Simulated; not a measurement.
# LiZrN: the cost of one run

Program: an electronic-structure code. Level of theory: DFT PBE, scalar-relativistic, plane waves, PAW, unless a step names another level. These are calculated values, not measurements.

4 further runs of the same task are left out: 4 set aside as unsound or not needed.

## 1. Starting point

Symmetry: P4/mmm, No. 123, tetragonal system. The conventional cell has a = 3.156 Å, b = 3.156 Å, c = 4.098 Å, α = 90.00°, β = 90.00°, γ = 90.00°. Li (site symmetry 4/mmm) is surrounded by 2 N at 2.05 Å. Around Zr (site symmetry 4/mmm) lie 4 N at 2.23 Å. N (site symmetry 4/mmm) has 2 Li at 2.05 Å and 4 Zr at 2.23 Å as nearest neighbours.

Coordinates:

```
Li Zr N
1.0
     3.15585    0.00000    0.00000
     0.00000    3.15585    0.00000
     0.00000    0.00000    4.09825
Li Zr N
1 1 1
Direct
  0.00000 0.00000 0.00000
  0.50000 0.50000 0.50000
  0.00000 0.00000 0.50000
```

It came out lowest among 33 distinct ends of the trial cells. At a tolerance of 0.05 Å it has space group P4/mmm (No. 123).

## 2. A stricter relaxation, on the response runs' mesh and smearing

The input, input.yaml:

```yaml
crystal:
  lattice:
    - [3.1558534857, 0.0, 0.0]
    - [0.0, 3.1558534857, 0.0]
    - [0.0, 0.0, 4.0982518803]
  atoms:
    - { symbol: Li, position: [0.0, 0.0, 0.0] }
    - { symbol: Zr, position: [0.5, 0.5, 0.5] }
    - { symbol: "N", position: [0.0, 0.0, 0.5] }
basis:
  ecutwfc: 420
kpoints:
  mp_grid: { grid: [12, 12, 10] }
hamiltonian:
  xc: pbe
scf:
  occupations: { method: gaussian, width: 0.1 }
output:
  forces: true
  stress: true
  eigenvalues: true
relax:
  adjacent_minimum: "off"
  f_tol: 0.001
  max_steps: 60
  cell: { stress_tol: 0.01 }
```

The run is started by

```sh
$ dft run input.yaml --threads 3 --pin off --max-ram 7680MiB --backend cpu --events-out ev --progress --plain --runs-dir out
```

What time and memory should one allow on 3 threads of Arm Neoverse V1, shared host?

About 6.7 s, with a peak of 0.41 GiB.
